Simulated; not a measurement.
**Ag started in the widest void in zincblende GaP, 65 atoms, charge +1**

How high is the barrier for this jump? The start is relaxed, a band joins it to the far end, and PBEsol and HSE06 are the levels used.

All numbers are computed with an electronic-structure code (PAW, plane waves).

## Step 1: Starting point

65 atoms (32 Ga, 32 P, 1 Ag); a = 10.877 Å, b = 10.877 Å, c = 10.877 Å, α = 90.00°, β = 90.00°, γ = 90.00°. All atoms were shaken off their sites by about 0.02 Å along each axis. Defect site 1: (0.375, 0.375, 0.375).

Plan of the steps: (2) PBEsol relaxation at the single k point (¼, ¼, ¼), on 1 × NVIDIA GB300 Max-Q with 8 threads of Arm Neoverse-V2; (3) HSE06 single point at the single k point (¼, ¼, ¼), on 1 × NVIDIA GB300 Max-Q with 8 threads of Arm Neoverse-V2; (4) PBEsol band at the single k point (¼, ¼, ¼), on 1 × NVIDIA GB300 Max-Q with 8 threads of Arm Neoverse-V2; (5) HSE06 single point at the single k point (¼, ¼, ¼), on 1 × NVIDIA GB300 Max-Q with 8 threads of Arm Neoverse-V2.

## Step 2: PBEsol relaxation in the fixed cell

in.yaml

```yaml
crystal:
  lattice:
    - [10.876976, 0.000000, 0.000000]
    - [0.000000, 10.876976, 0.000000]
    - [0.000000, 0.000000, 10.876976]
  atoms:
    - { symbol: Ga, position: [0.000692, 0.999598, 0.998449] }
    - { symbol: Ga, position: [0.000141, 0.002070, 0.501358] }
    - { symbol: Ga, position: [0.999512, 0.500356, 0.998718] }
    - { symbol: Ga, position: [0.997318, 0.499602, 0.502411] }
    - { symbol: Ga, position: [0.500678, 0.002839, 0.999758] }
    - { symbol: Ga, position: [0.498161, 0.002035, 0.499535] }
    - { symbol: Ga, position: [0.498893, 0.498949, 0.999064] }
    - { symbol: Ga, position: [0.497558, 0.502170, 0.496018] }
    - { symbol: Ga, position: [0.249139, 0.251136, 0.000425] }
    - { symbol: Ga, position: [0.252473, 0.251017, 0.501143] }
    - { symbol: Ga, position: [0.247352, 0.750802, 0.002263] }
    - { symbol: Ga, position: [0.249312, 0.750457, 0.502042] }
    - { symbol: Ga, position: [0.752463, 0.251527, 0.000717] }
    - { symbol: Ga, position: [0.753423, 0.248855, 0.501725] }
    - { symbol: Ga, position: [0.749751, 0.751472, 0.998782] }
    - { symbol: Ga, position: [0.749075, 0.746881, 0.502919] }
    - { symbol: Ga, position: [0.249736, 0.999256, 0.248598] }
    - { symbol: Ga, position: [0.248215, 0.998867, 0.749616] }
    - { symbol: Ga, position: [0.249274, 0.501797, 0.249177] }
    - { symbol: Ga, position: [0.250797, 0.502569, 0.750504] }
    - { symbol: Ga, position: [0.752379, 0.998579, 0.250510] }
    - { symbol: Ga, position: [0.750510, 0.000822, 0.749440] }
    - { symbol: Ga, position: [0.751511, 0.497588, 0.249700] }
    - { symbol: Ga, position: [0.749585, 0.500948, 0.750475] }
    - { symbol: Ga, position: [0.000612, 0.251204, 0.251440] }
    - { symbol: Ga, position: [0.999775, 0.250162, 0.751015] }
    - { symbol: Ga, position: [0.998272, 0.750708, 0.251348] }
    - { symbol: Ga, position: [0.998470, 0.750785, 0.748516] }
    - { symbol: Ga, position: [0.500403, 0.251129, 0.249294] }
    - { symbol: Ga, position: [0.497327, 0.248125, 0.750127] }
    - { symbol: Ga, position: [0.500474, 0.748300, 0.254495] }
    - { symbol: Ga, position: [0.500605, 0.751562, 0.748478] }
    - { symbol: P, position: [0.126434, 0.125302, 0.125918] }
    - { symbol: P, position: [0.122787, 0.127751, 0.627662] }
    - { symbol: P, position: [0.124905, 0.625190, 0.126189] }
    - { symbol: P, position: [0.125217, 0.624654, 0.626673] }
    - { symbol: P, position: [0.622457, 0.122743, 0.126347] }
    - { symbol: P, position: [0.627952, 0.124832, 0.624485] }
    - { symbol: P, position: [0.621211, 0.623634, 0.121446] }
    - { symbol: P, position: [0.623644, 0.626336, 0.621883] }
    - { symbol: P, position: [0.376571, 0.371829, 0.125498] }
    - { symbol: P, position: [0.373262, 0.372619, 0.625329] }
    - { symbol: P, position: [0.375393, 0.873100, 0.124562] }
    - { symbol: P, position: [0.377627, 0.876555, 0.627010] }
    - { symbol: P, position: [0.874323, 0.377548, 0.124212] }
    - { symbol: P, position: [0.876969, 0.373825, 0.626651] }
    - { symbol: P, position: [0.876243, 0.869797, 0.126646] }
    - { symbol: P, position: [0.876308, 0.872662, 0.625154] }
    - { symbol: P, position: [0.373786, 0.122502, 0.370659] }
    - { symbol: P, position: [0.373814, 0.124631, 0.873087] }
    - { symbol: P, position: [0.374241, 0.624768, 0.374557] }
    - { symbol: P, position: [0.372606, 0.626308, 0.874949] }
    - { symbol: P, position: [0.875885, 0.122503, 0.374726] }
    - { symbol: P, position: [0.874198, 0.125015, 0.876119] }
    - { symbol: P, position: [0.875484, 0.623239, 0.378305] }
    - { symbol: P, position: [0.876397, 0.625163, 0.874472] }
    - { symbol: P, position: [0.124222, 0.375212, 0.377047] }
    - { symbol: P, position: [0.124606, 0.375173, 0.872421] }
    - { symbol: P, position: [0.124377, 0.876872, 0.375581] }
    - { symbol: P, position: [0.127220, 0.875419, 0.873565] }
    - { symbol: P, position: [0.622465, 0.375767, 0.374548] }
    - { symbol: P, position: [0.625035, 0.376891, 0.875935] }
    - { symbol: P, position: [0.625432, 0.877725, 0.375004] }
    - { symbol: P, position: [0.623814, 0.874751, 0.878182] }
    - { symbol: Ag, position: [0.374155, 0.372598, 0.375109] }
  symmetry: { detect: false }
kpoints:
  mp_grid: { grid: [1, 1, 1], shift: [0.25, 0.25, 0.25] }
hamiltonian:
  xc: pbesol
total_charge: 1
scf:
  occupations: { method: fermi_dirac, width: 0.01 }
relax:
  f_tol: 0.03
  max_steps: 80
  escape_saddle: false
  adjacent_minimum: "off"
output:
  forces: true
  eigenvalues: true
  populations: true
  charged_corrections: { epsilon: 11.1 }
```

Run with:

```
$ dft run in.yaml --threads 8 --pin off --max-ram 118750MiB --runs-dir r --events-out ev --progress --plain --backend cuda --devices 0,
```

Log:

```text
Pseudopotentials: kind: paw
Functional definition: PBEsol
  exchange = pbesol_x
  correlation = pbesol_c
Crystal: 65 atoms, lattice volume = 1286.840 Å³
Basis set: ecut = 420 eV, 25269 PW (Γ), exchange–correlation on 150×150×150 points (8 copies of the dense FFT grid, shifted against one another)
Bands: 362, of which v1, the nominal top of the filled ones, is band 297 counted from 1 (296 counted from 0)
Symmetry: 1 space group operations
k-points: 1
Non-local potential: Ga, projectors of the file, l = 0: 2, l = 1: 2, l = 2: 3, l = 3: 1
Non-local potential: P, projectors of the file, l = 0: 2, l = 1: 2, l = 2: 2
Non-local potential: Ag, projectors of the file, l = 0: 3, l = 1: 2, l = 2: 2, l = 3: 1
PAW form: soft (Blöchl's): semilocal exchange-correlation on the pseudo side does not see the compensation charge
PAW frozen core: Ga, regenerated for the run's functional, and the local potential with it (the file was generated under x = pbe(κ = 0.804, μ = 0.2195149727645171), c = pbe(β = 0.06672455060314922))
PAW frozen core: P, regenerated for the run's functional, and the local potential with it (the file was generated under x = pbe(κ = 0.804, μ = 0.2195149727645171), c = pbe(β = 0.06672455060314922))
PAW frozen core: Ag, regenerated for the run's functional, and the local potential with it (the file was generated under x = pbe(κ = 0.804, μ = 0.2195149727645171), c = pbe(β = 0.06672455060314922))
PAW one-centre angular grid: Ga, 590 points (default); XC on 64 Gauss nodes
PAW one-centre angular grid: P, 110 points (default); XC on 64 Gauss nodes
PAW one-centre angular grid: Ag, 590 points (default); XC on 64 Gauss nodes
Initial density: superposition of atomic densities (neutral atoms scaled as one to the charged cell's electrons: chi_scale 0, normalization atom), corrected by the library's trained network
Initial wavefunctions: pseudopotential atomic-orbital guess
Functional: x = pbesol(κ = 0.804, μ = 0.12345679012345678), c = pbesol(β = 0.046)
SCF iter   1: F=—  HF=-151016.457339 eV  |F-HF|=—  |Δ(HF+E_count)|=         —  Δρ=6.68e-3  dr2=8.70e-1  ethr=1.77e-3  ⟨swp⟩=8.0  Hψ=1512  notcnv=0
preconditioner: auto → Resta (q_TF=auto, 2.398 Å⁻¹)  ε∞=4.2  [insulator: Δε(μ)=1.546 eV  Ē_g=13.940 eV  σ=0.010 eV  W_gap=1.00  n_scr=304 (ndim 8)  ℏωp=25.1 eV  f_vac=0.013  D(μ)=0.00/eV (n_scr^D=0)  ε∞_Penn≈4.2]
SCF iter   2: F=—  HF=-151016.215903 eV  |F-HF|=—  |Δ(HF+E_count)|=   2.41e-1  Δρ=2.48e-3  dr2=1.10e-1  ethr=1.46e-4  ⟨swp⟩=4.0  Hψ=798  notcnv=0  defer=61
SCF iter   3: F=—  HF=-151016.189714 eV  |F-HF|=—  |Δ(HF+E_count)|=   2.62e-2  Δρ=1.12e-3  dr2=1.57e-2  ethr=1.85e-5  ⟨swp⟩=3.0  Hψ=604  notcnv=0  defer=61
SCF iter   4: F=—  HF=-151016.187629 eV  |F-HF|=—  |Δ(HF+E_count)|=   2.09e-3  Δρ=4.06e-4  dr2=2.00e-3  ethr=2.65e-6  ⟨swp⟩=3.0  Hψ=602  notcnv=0  defer=61
SCF iter   5: F=—  HF=-151016.189238 eV  |F-HF|=—  |Δ(HF+E_count)|=   1.61e-3  Δρ=1.48e-4  dr2=3.28e-4  ethr=3.36e-7  ⟨swp⟩=2.0  Hψ=598  notcnv=0  defer=61
SCF iter   6: F=—  HF=-151016.189232 eV  |F-HF|=—  |Δ(HF+E_count)|=   6.52e-6  Δρ=7.56e-5  dr2=8.47e-5  ethr=5.52e-8  ⟨swp⟩=3.0  Hψ=601  notcnv=0  defer=61
SCF iter   7: F=-151016.189235 eV  HF=-151016.189231 eV  |F-HF|=3.60e-6  |Δ(HF+E_count)|=   4.92e-7  Δρ=1.88e-5  dr2=6.05e-6  ethr=3.79e-9  ⟨swp⟩=13.0  Hψ=1924  notcnv=0
SCF 1 converged in 7 iterations: F = -151016.189235 eV  dr2 = 6.05e-6
relax step   1: F+E_penalty+E_count = -151016.18923477 eV  Δ(F+E_penalty+E_count) = +0.000e0 eV  max|allowed force component| = 2.137e0 eV/Å  Δτ_max = 0.0000 Å  (7 SCF iters, dr2 threshold 2.25e-5 eV, accepted)
[... 11 lines left out ...]
relax step   2: F+E_penalty+E_count = -151017.51463291 eV  Δ(F+E_penalty+E_count) = -1.325e0 eV  max|allowed force component| = 6.693e-1 eV/Å  Δτ_max = 0.1434 Å  (6 SCF iters, dr2 threshold 1.00e-4 eV, accepted)
[... 7 lines left out ...]
relax step   3: F+E_penalty+E_count = -151017.65547938 eV  Δ(F+E_penalty+E_count) = -1.408e-1 eV  max|allowed force component| = 3.303e-2 eV/Å  Δτ_max = 0.0810 Å  (5 SCF iters, dr2 threshold 2.80e-5 eV, accepted)
[... 7 lines left out ...]
relax step   4: F+E_penalty+E_count = -151017.65548284 eV  Δ(F+E_penalty+E_count) = -3.464e-6 eV  max|allowed force component| = 3.311e-2 eV/Å  Δτ_max = 0.0000 Å  (4 SCF iters, accepted)
[... 8 lines left out ...]
relax step   5: F+E_penalty+E_count = -151017.65706589 eV  Δ(F+E_penalty+E_count) = -1.583e-3 eV  max|allowed force component| = 2.801e-2 eV/Å  Δτ_max = 0.0135 Å  (6 SCF iters, accepted)
SCF converged after 6 iterations
Free energy (F): -151017.657066 eV
Harris-Foulkes:  -151017.657066 eV  (|F-HF|=4.28e-9)
Internal energy: -151017.657066 eV  (E = F + TS)
E sigma→0 (E₀):  -151017.657066 eV
Fermi energy:    8.019405 eV
--- Per-component energies (eV) ---
  E_band       = -2174.049533
  E_kinetic    = 6486.808231
  E_local      = -74403.666176  (includes V_loc(G=0)·N_el)
  E_nonlocal   = 14804.867029
  E_hartree    = 34396.292157
  E_xc         = -4330.795054
  E_vxc        = -4039.782299  (∫ρ·V_xc dr)
  E_paw        = -83951.273157  (= ΣΔE_a)
  E_vpaw       = -13814.856290  (= ΣTr[D̂ρ^β])
  E_aug_tail   = -0.003051  (compensation charges beyond the density's cutoff)
  E_ewald      = -44049.300148
  E_core_change = 29.413104  (= ΣΔE_core)
  E_smearing   = -0.000000  (= −TS)
  E_closure    = 0.000000  (closes the sum)
  E_deformation_potential = 13.854429  (in the stress; not in F)
  Σ components = -151017.657066   (vs F -151017.657066, Δ=0.00e0)
--- Forces (eV/Å), atoms counted from 1 ---
  atom   1  Ga    -0.00090096     0.00123416    -0.00252094
  atom   2  Ga     0.00205832     0.00142714     0.00310477
  atom   3  Ga     0.00097625     0.00220945     0.00048746
  atom   4  Ga    -0.00158332    -0.00270448    -0.00103157
  atom   5  Ga     0.00202273     0.00178505     0.00254002
  atom   6  Ga    -0.00262029    -0.00128374    -0.00022198
  atom   7  Ga     0.00098071     0.00043426     0.00045556
  atom   8  Ga     0.00482339     0.00383884     0.00417467
  atom   9  Ga    -0.00139956    -0.00045702     0.00076426
  atom  10  Ga     0.00134184    -0.00181011    -0.01442961
  atom  11  Ga    -0.00290287     0.00215253     0.00185954
  atom  12  Ga    -0.00611461    -0.00105251    -0.00165369
  atom  13  Ga     0.00145735    -0.00178163     0.00051750
  atom  14  Ga     0.00020654    -0.00287401     0.00017336
  atom  15  Ga    -0.00141374     0.00241820     0.00060313
  atom  16  Ga     0.00151851     0.00344585    -0.00284926
  atom  17  Ga     0.00094311     0.00166317     0.00164734
  atom  18  Ga    -0.00465450     0.00046706    -0.00015120
  atom  19  Ga    -0.00413076    -0.01351829    -0.00396906
  atom  20  Ga    -0.00063974     0.00006551     0.00050876
  atom  21  Ga    -0.00309829     0.00600904     0.00091162
  atom  22  Ga    -0.00215108     0.00464305    -0.00234696
  atom  23  Ga     0.00439686    -0.00172022    -0.00078622
  atom  24  Ga    -0.00296179    -0.00402163     0.00250069
  atom  25  Ga     0.00477033     0.00295257     0.00182265
  atom  26  Ga     0.00333288     0.00013823    -0.00265411
  atom  27  Ga    -0.00096823     0.00342697    -0.00557041
  atom  28  Ga    -0.00155825     0.00027865    -0.00051817
  atom  29  Ga    -0.01282525     0.00138649    -0.00034034
  atom  30  Ga    -0.00409446     0.00200721     0.00138639
  atom  31  Ga     0.00024975     0.00109826    -0.00018710
  atom  32  Ga    -0.00405882     0.00356923     0.00055159
  atom  33  P     -0.00200615    -0.00216408    -0.00183950
  atom  34  P     -0.00088275    -0.00059591     0.00569606
  atom  35  P      0.00092842     0.00364723    -0.00108078
  atom  36  P     -0.00225266     0.00243492     0.00245652
  atom  37  P      0.00580248    -0.00227665    -0.00082244
  atom  38  P      0.00480170    -0.00808485     0.00207994
  atom  39  P     -0.00100915    -0.00010268    -0.00486325
  atom  40  P     -0.00114247    -0.00269267    -0.00284868
  atom  41  P     -0.00196187    -0.00009278     0.00220769
  atom  42  P     -0.00077784    -0.00495008     0.00120707
  atom  43  P     -0.00276527    -0.00168657    -0.00208500
  atom  44  P      0.00324859    -0.00096139     0.00177119
  atom  45  P     -0.00341118    -0.00261766    -0.00061045
  atom  46  P     -0.00044581     0.00275480    -0.00074635
  atom  47  P      0.00374077    -0.00550712     0.00047255
  atom  48  P      0.00413640     0.00247454    -0.00397702
  atom  49  P     -0.00256981    -0.00086796     0.00229452
  atom  50  P      0.00081046    -0.00154971    -0.00366547
  atom  51  P      0.00226385    -0.00152910     0.00063198
  atom  52  P      0.00125299    -0.00086709    -0.00432385
  atom  53  P     -0.00348085    -0.00365095    -0.00120859
  atom  54  P      0.00065661    -0.00106299     0.00083789
  atom  55  P     -0.00336899    -0.00190665     0.00409757
  atom  56  P      0.00687134    -0.00404399     0.00235592
  atom  57  P     -0.00083034    -0.00377538    -0.00134712
  atom  58  P     -0.00094756    -0.00238555    -0.00041400
  atom  59  P      0.00089765    -0.00118105     0.00083630
  atom  60  P      0.00174024     0.00035075    -0.00107954
  atom  61  P     -0.00096461    -0.00249755    -0.00155791
  atom  62  P      0.00281302     0.00286952    -0.00451233
  atom  63  P      0.00174699    -0.00383089     0.00322918
  atom  64  P     -0.00347068     0.00290064     0.00403495
  atom  65  Ag     0.01956152     0.02800549     0.01798711
  max |Σ_I F_I| component: 1.61e-5 eV/Å
--- Charged-cell corrections in eV (Makov–Payne, q = +1.000 e, ε = 11.100) ---
  F (periodic)     = -151017.657066  (uncorrected; the corrections below are reported, never added to it)
  E_corr1          = +0.169198  (monopole, q²α_M/2εL)
  F Makov-Payne    = -151017.487868  (F + E_corr1; no measured alignment; for a localised charge, not one spread in a band: unchecked)
--- Band table (eV) ---
  k-point 0: bands = [... 285 lower levels ..., "6.2048", "6.2142", "6.2147", "6.2493", "6.2496", "6.4270", "6.4277", "6.6508", "6.7925", "6.7929", "7.1344", "7.1346", "8.8974", "9.0506", "9.1140", "9.1142", "9.4282", "9.5819", "9.5823", "9.6850", "9.7390", "9.8180", "9.8184", "9.8886", ... 53 higher levels ...]
--- Relaxed structure (5 steps of the walk, 5 accepted, 0 SCFs on fresh bases) ---
  F+E_penalty+E_count = -151017.65706589 eV   max|allowed force component| = 2.801e-2 eV/Å
  atoms:
    - { symbol: Ga, position: [-0.00023401271670705164, 0.9999403991335906, 1.0001618698378567] }
    - { symbol: Ga, position: [-0.002322082431512717, -0.002079130173125232, 0.498344812111044] }
[... 5 atoms left out ...]
    - { symbol: Ga, position: [0.5102774594573526, 0.5106441446659146, 0.5106737415728809] }
[... 1 atom left out ...]
    - { symbol: Ga, position: [0.24018507954125187, 0.2405921953574005, 0.510173705236411] }
[... 8 atoms left out ...]
    - { symbol: Ga, position: [0.2406528240266347, 0.5097091354589182, 0.24100563075902962] }
[... 9 atoms left out ...]
    - { symbol: Ga, position: [0.5097240320569937, 0.24051220719014918, 0.24068337721975266] }
[... 11 atoms left out ...]
    - { symbol: P, position: [0.3745438113100082, 0.37459852660624443, 0.12170511379646] }
    - { symbol: P, position: [0.37526786534506273, 0.3755825102979733, 0.6285509707111914] }
[... 8 atoms left out ...]
    - { symbol: P, position: [0.3753220352549888, 0.6283885626194385, 0.375701277842878] }
[... 9 atoms left out ...]
    - { symbol: P, position: [0.6281362633103861, 0.3755771462516507, 0.37564849320070853] }
[... 3 atoms left out ...]
    - { symbol: Ag, position: [0.3755419429626497, 0.3749970164284778, 0.3760299310368236] }
--- Löwdin populations: 65 sites ---
  site symbol       q [e]
     0     Ga     12.9660
     1     Ga     12.9649
     2     Ga     12.9650
     3     Ga     12.9688
     4     Ga     12.9649
     5     Ga     12.9688
     6     Ga     12.9688
     7     Ga     13.0425
     8     Ga     12.9693
     9     Ga     13.0412
    10     Ga     12.9668
    11     Ga     12.9689
    12     Ga     12.9668
    13     Ga     12.9689
    14     Ga     12.9657
    15     Ga     12.9654
    16     Ga     12.9693
    17     Ga     12.9667
    18     Ga     13.0419
    19     Ga     12.9690
    20     Ga     12.9668
    21     Ga     12.9656
    22     Ga     12.9690
    23     Ga     12.9654
    24     Ga     12.9693
    25     Ga     12.9668
    26     Ga     12.9668
    27     Ga     12.9656
    28     Ga     13.0412
    29     Ga     12.9689
    30     Ga     12.9690
    31     Ga     12.9654
    32      P      4.9581
    33      P      4.9358
    34      P      4.9359
    35      P      4.9590
    36      P      4.9358
    37      P      4.9590
    38      P      4.9590
    39      P      4.9353
    40      P      5.0079
    41      P      5.0090
    42      P      4.9583
    43      P      4.9585
    44      P      4.9583
    45      P      4.9586
    46      P      4.9587
    47      P      4.9582
    48      P      5.0092
    49      P      4.9583
    50      P      5.0076
    51      P      4.9585
    52      P      4.9583
    53      P      4.9587
    54      P      4.9585
    55      P      4.9581
    56      P      5.0081
    57      P      4.9583
    58      P      4.9583
    59      P      4.9588
    60      P      5.0089
    61      P      4.9586
    62      P      4.9586
    63      P      4.9581
    64     Ag     18.1747
  spilling = 0.002855 (of n_electrons = 594.000000)
```

Wall time 8.3 s (1 × NVIDIA GB300 Max-Q with 8 threads of Arm Neoverse-V2, shared host); peak host memory 2.1 GiB.

Step by step:

```tsv
accepted step	energy change (eV)	largest force component (eV/Å)	SCF cycles
1	0.000	2.137	7
2	-1.325	0.669	6
3	-1.466	0.033	5
4	-1.466	0.033	4
5	-1.468	0.028	6
```

Largest shifts, less the median shift:

```tsv
atom	shift (Å)	dx	dy	dz
Ga8	0.232	0.145	0.091	0.157
Ga10	0.196	-0.127	-0.115	0.096
Ga29	0.186	0.108	-0.117	-0.096
P40	0.155	0.094	0.058	0.109
Ga19	0.152	-0.087	0.084	-0.091
P37	0.130	0.089	-0.046	-0.083
P35	0.112	-0.061	0.051	-0.079
P34	0.112	-0.040	-0.101	0.028
```

Neighbours of the placed atom Ag65, before and after:

```tsv
atom	before (Å)	after (Å)	own shift (Å)
Ga10	2.319	2.536	0.201
Ga29	2.346	2.537	0.180
Ga19	2.387	2.541	0.155
Ga8	2.349	2.544	0.230
P42	2.722	2.747	0.052
P61	2.701	2.747	0.063
P51	2.743	2.756	0.043
P49	2.721	2.757	0.047
```

Spacing of the frontier levels at the single k point (¼, ¼, ¼): 1.76 eV (7.135 to 8.897 eV).

(Continued in part 2 of 2.)
